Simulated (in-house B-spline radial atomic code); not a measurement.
# Lv¹¹⁺: excited configurations in jj coupling

Aim: the energies of several excited configurations of Lv¹¹⁺ above a reference configuration, each from its own self-consistent run.

The numbers are computed with in-house B-spline radial atomic code version 1 (Dirac-Hartree-Fock, average of configuration, Fermi nucleus, basis-set limit), except any that are marked as measured or tabulated.

### Step 1. The atom as given

| Property | Result |
| --- | --- |
| element | livermorium (Z = 116) |
| charge | +11 |
| electrons | 105 |
| configuration | 1s2 2s2 2p6 3s2 3p6 3d10 4s2 4p6 4d10 4f14 5s2 5p6 5d10 5f14 6s2 6p6 6d-4 6d+1 |
| Hamiltonian | Dirac-Coulomb |
| nucleus | Fermi, rms radius 6.123 fm |

In configurations, a minus sign after the shell means j = l − 1/2 and a plus sign j = l + 1/2; the count of electrons follows.

The configuration is taken from the isoelectronic series, and need not be the lowest at this charge.

The run's settings:

```ini
Z = 116
electrons = 105.0
configuration = 1s2 2s2 2p6 3s2 3p6 3d10 4s2 4p6 4d10 4f14 5s2 5p6 5d10 5f14 6s2 6p6 6d-4 6d+1
hamiltonian = dirac
method = hf
spin_polarised = False
nucleus = fermi
rms_radius = 6.122588435307758
mass_number = 293
atomic_mass = 293.204583
speed_of_light = 137.035999084
```

The reference is known from an earlier run: -52175.175754 hartree in all. Up to eight levels, counted from the top:

| orbital | occupation | energy (eV) | <r> (bohr) |
| --- | --- | --- | --- |
| 5d5/2 | 6 | -530.85 | 0.5641 |
| 6s1/2 | 2 | -370.88 | 0.8410 |
| 6p1/2 | 2 | -322.81 | 0.8829 |
| 5f5/2 | 6 | -308.99 | 0.6297 |
| 5f7/2 | 8 | -299.48 | 0.6412 |
| 6p3/2 | 4 | -247.98 | 1.056 |
| 6d3/2 | 4 | -186.30 | 1.203 |
| 6d5/2 | 1 | -178.23 | 1.257 |

### Step 2. Configuration 1s2 2s2 2p6 3s2 3p6 3d10 4s2 4p6 4d10 4f14 5s2 5p6 5d10 5f-6 5f+7 6s2 6p6 6d-1 6d+4 6f-1

The run's settings:

```ini
Z = 116
electrons = 105.0
configuration = 1s2 2s2 2p6 3s2 3p6 3d10 4s2 4p6 4d10 4f14 5s2 5p6 5d10 5f-6 5f+7 6s2 6p6 6d-1 6d+4 6f-1
hamiltonian = dirac
method = hf
spin_polarised = False
nucleus = fermi
rms_radius = 6.122588435307758
mass_number = 293
atomic_mass = 293.204583
speed_of_light = 137.035999084
```

Main fields of the result record, rounded:

```text
{
  "status": "converged",
  "iterations": 10,
  "energy [hartree]": {"total": -52167.7939705, "kinetic": 77713.4933717, "nuclear": -146784.019298, "coulomb": 17617.5111731, "exact_exchange": -714.779217615},
  "breit [hartree]": {"gaunt": 102.29, "retardation": -10.19508, "frequency_dependence": -2.973676},
  "qed [hartree]": {"uehling": -40.72497, "wichmann_kroll": 2.615263},
  "recoil [hartree]": 0.04421167,
  "orbitals [hartree, bohr; first row names the columns]": [
    ["name", "occ", "eps", "<r>"],
    ["1s1/2", 2.0, -7802.1442, 0.0091518],
    ["2s1/2", 2.0, -1628.6499, 0.037476],
    ["2p1/2", 2.0, -1590.2217, 0.028698],
    ["2p3/2", 4.0, -1100.5613, 0.042824],
    ["3s1/2", 2.0, -449.56253, 0.10001],
    ["3p1/2", 2.0, -430.17452, 0.092043],
    ["3p3/2", 4.0, -310.24966, 0.11714],
    ["3d3/2", 4.0, -279.44996, 0.09976],
    ["3d5/2", 6.0, -260.05128, 0.10642],
    ["4s1/2", 2.0, -137.95938, 0.21481],
    ["4p1/2", 2.0, -128.21734, 0.20991],
    ["4p3/2", 4.0, -93.340862, 0.25442],
    ["4d3/2", 4.0, -78.072201, 0.2456],
    ["4d5/2", 6.0, -72.655326, 0.25716],
    ["4f5/2", 6.0, -52.727198, 0.23613],
    ["4f7/2", 8.0, -51.112502, 0.24179],
    ["5s1/2", 2.0, -43.006902, 0.42422],
    ["5p1/2", 2.0, -38.472684, 0.42955],
    ["5p3/2", 4.0, -28.243568, 0.51275],
    ["5d3/2", 4.0, -21.526354, 0.53793],
    ["5d5/2", 6.0, -20.034027, 0.5614],
    ["5f5/2", 6.0, -11.872385, 0.62125],
    ["5f7/2", 7.0, -11.529169, 0.63559],
    ["6s1/2", 2.0, -14.025675, 0.83377],
    ["6p1/2", 2.0, -12.114659, 0.8683],
    ["6p3/2", 4.0, -9.4930274, 1.0438],
    ["6d3/2", 1.0, -7.0894347, 1.1816],
    ["6d5/2", 4.0, -6.7815095, 1.2313],
    ["6f5/2", 1.0, -4.354252, 1.6228]
  ],
  "sum_r [bohr^k]": {"-1": 1266.68, "1": 42.71991, "2": 33.06712},
  "energy_minus_base [hartree]": 7.38178381
}
```

It took 1.4 s on 1 thread, shared host.

energy_minus_base is the energy less that of the reference run.

### Step 3. Configuration 1s2 2s2 2p6 3s2 3p6 3d10 4s2 4p6 4d10 4f14 5s2 5p6 5d10 5f14 6s2 6p6 6d-2 6d+3

The run's settings:

```ini
Z = 116
electrons = 105.0
configuration = 1s2 2s2 2p6 3s2 3p6 3d10 4s2 4p6 4d10 4f14 5s2 5p6 5d10 5f14 6s2 6p6 6d-2 6d+3
hamiltonian = dirac
method = hf
spin_polarised = False
nucleus = fermi
rms_radius = 6.122588435307758
mass_number = 293
atomic_mass = 293.204583
speed_of_light = 137.035999084
```

From the record:

```text
{
  "status": "converged",
  "iterations": 10,
  "energy [hartree]": {"total": -52174.6352203, "kinetic": 77718.3155449, "nuclear": -146851.790161, "coulomb": 17675.6628334, "exact_exchange": -716.823437308},
  "breit [hartree]": {"gaunt": 102.2823, "retardation": -10.19386, "frequency_dependence": -2.972867},
  "qed [hartree]": {"uehling": -40.72335, "wichmann_kroll": 2.615159},
  "recoil [hartree]": 0.04420379,
  "orbitals [hartree, bohr; first row names the columns]": [
    ["name", "occ", "eps", "<r>"],
    ["1s1/2", 2.0, -7801.5467, 0.0091518],
    ["2s1/2", 2.0, -1628.0315, 0.037476],
    ["2p1/2", 2.0, -1589.612, 0.028698],
    ["2p3/2", 4.0, -1099.9367, 0.042824],
    ["3s1/2", 2.0, -448.92268, 0.10001],
    ["3p1/2", 2.0, -429.53285, 0.092042],
    ["3p3/2", 4.0, -309.61436, 0.11714],
    ["3d3/2", 4.0, -278.80698, 0.099757],
    ["3d5/2", 6.0, -259.41976, 0.10643],
    ["4s1/2", 2.0, -137.33621, 0.21483],
    ["4p1/2", 2.0, -127.59572, 0.20993],
    ["4p3/2", 4.0, -92.727272, 0.25446],
    ["4d3/2", 4.0, -77.461386, 0.24563],
    ["4d5/2", 6.0, -72.041532, 0.25725],
    ["4f5/2", 6.0, -52.102465, 0.23623],
    ["4f7/2", 8.0, -50.508419, 0.2416],
    ["5s1/2", 2.0, -42.437669, 0.42467],
    ["5p1/2", 2.0, -37.903171, 0.42998],
    ["5p3/2", 4.0, -27.727333, 0.51406],
    ["5d3/2", 4.0, -21.00338, 0.53978],
    ["5d5/2", 6.0, -19.569906, 0.5638],
    ["5f5/2", 6.0, -11.384615, 0.62798],
    ["5f7/2", 8.0, -11.059601, 0.64176],
    ["6s1/2", 2.0, -13.662745, 0.84046],
    ["6p1/2", 2.0, -11.807469, 0.87834],
    ["6p3/2", 4.0, -9.1998426, 1.0564],
    ["6d3/2", 2.0, -6.8538949, 1.201],
    ["6d5/2", 3.0, -6.5825909, 1.2542]
  ],
  "sum_r [bohr^k]": {"-1": 1267.264, "1": 41.9929, "2": 31.11218},
  "energy_minus_base [hartree]": 0.540534026
}
```

Wall time 1.3 s (1 thread, shared host).

### Step 4. Run with 1s2 2s2 2p6 3s2 3p6 3d10 4s2 4p6 4d10 4f14 5s2 5p6 5d10 5f14 6s2 6p6 6d-3 6d+2

The run's settings:

```ini
Z = 116
electrons = 105.0
configuration = 1s2 2s2 2p6 3s2 3p6 3d10 4s2 4p6 4d10 4f14 5s2 5p6 5d10 5f14 6s2 6p6 6d-3 6d+2
hamiltonian = dirac
method = hf
spin_polarised = False
nucleus = fermi
rms_radius = 6.122588435307758
mass_number = 293
atomic_mass = 293.204583
speed_of_light = 137.035999084
```

From the record:

```text
{
  "status": "converged",
  "iterations": 10,
  "energy [hartree]": {"total": -52174.8991306, "kinetic": 77719.0064245, "nuclear": -146855.126947, "coulomb": 17678.2699426, "exact_exchange": -717.048551217},
  "breit [hartree]": {"gaunt": 102.2853, "retardation": -10.19383, "frequency_dependence": -2.972684},
  "qed [hartree]": {"uehling": -40.72319, "wichmann_kroll": 2.615148},
  "recoil [hartree]": 0.04420335,
  "orbitals [hartree, bohr; first row names the columns]": [
    ["name", "occ", "eps", "<r>"],
    ["1s1/2", 2.0, -7801.5166, 0.0091518],
    ["2s1/2", 2.0, -1628.0031, 0.037476],
    ["2p1/2", 2.0, -1589.5861, 0.028698],
    ["2p3/2", 4.0, -1099.906, 0.042824],
    ["3s1/2", 2.0, -448.89778, 0.10001],
    ["3p1/2", 2.0, -429.50903, 0.092042],
    ["3p3/2", 4.0, -309.58911, 0.11714],
    ["3d3/2", 4.0, -278.78658, 0.099756],
    ["3d5/2", 6.0, -259.39244, 0.10643],
    ["4s1/2", 2.0, -137.31205, 0.21483],
    ["4p1/2", 2.0, -127.5758, 0.20993],
    ["4p3/2", 4.0, -92.7024, 0.25447],
    ["4d3/2", 4.0, -77.444069, 0.24561],
    ["4d5/2", 6.0, -72.013769, 0.25726],
    ["4f5/2", 6.0, -52.080737, 0.23623],
    ["4f7/2", 8.0, -50.483375, 0.2416],
    ["5s1/2", 2.0, -42.414591, 0.42467],
    ["5p1/2", 2.0, -37.890665, 0.42992],
    ["5p3/2", 4.0, -27.700473, 0.51412],
    ["5d3/2", 4.0, -20.993086, 0.53968],
    ["5d5/2", 6.0, -19.539196, 0.56394],
    ["5f5/2", 6.0, -11.369993, 0.62881],
    ["5f7/2", 8.0, -11.032836, 0.64146],
    ["6s1/2", 2.0, -13.646391, 0.84074],
    ["6p1/2", 2.0, -11.835349, 0.88063],
    ["6p3/2", 4.0, -9.1564945, 1.0563],
    ["6d3/2", 3.0, -6.8503476, 1.2019],
    ["6d5/2", 2.0, -6.5662079, 1.2556]
  ],
  "sum_r [bohr^k]": {"-1": 1267.293, "1": 41.953, "2": 30.99888},
  "energy_minus_base [hartree]": 0.276623673
}
```

It took 1.3 s on 1 thread, shared host.

### Step 5. The excitation energies

| net move | configuration | energy above the reference (eV) | largest <r> (bohr) |
| --- | --- | --- | --- |
| 6d3/2 → 6d5/2 | 1s2 2s2 2p6 3s2 3p6 3d10 4s2 4p6 4d10 4f14 5s2 5p6 5d10 5f14 6s2 6p6 6d-3 6d+2 | 7.527 | 1.26 |
| 2×6d3/2 → 2×6d5/2 | 1s2 2s2 2p6 3s2 3p6 3d10 4s2 4p6 4d10 4f14 5s2 5p6 5d10 5f14 6s2 6p6 6d-2 6d+3 | 14.709 | 1.25 |
| 5f7/2, 3×6d3/2 → 3×6d5/2, 6f5/2 | 1s2 2s2 2p6 3s2 3p6 3d10 4s2 4p6 4d10 4f14 5s2 5p6 5d10 5f-6 5f+7 6s2 6p6 6d-1 6d+4 6f-1 | 200.87 | 1.62 |

**Reading.** At the bottom stands 6d3/2 → 6d5/2 (7.527 eV), at the top 5f7/2, 3×6d3/2 → 3×6d5/2, 6f5/2 (200.87 eV). 1 of them lies more than 2 % above the ionisation threshold that Koopmans' theorem gives (178.23 eV), where such states can decay by emitting an electron. These are averages over configurations, without correlation, not spectroscopic levels.
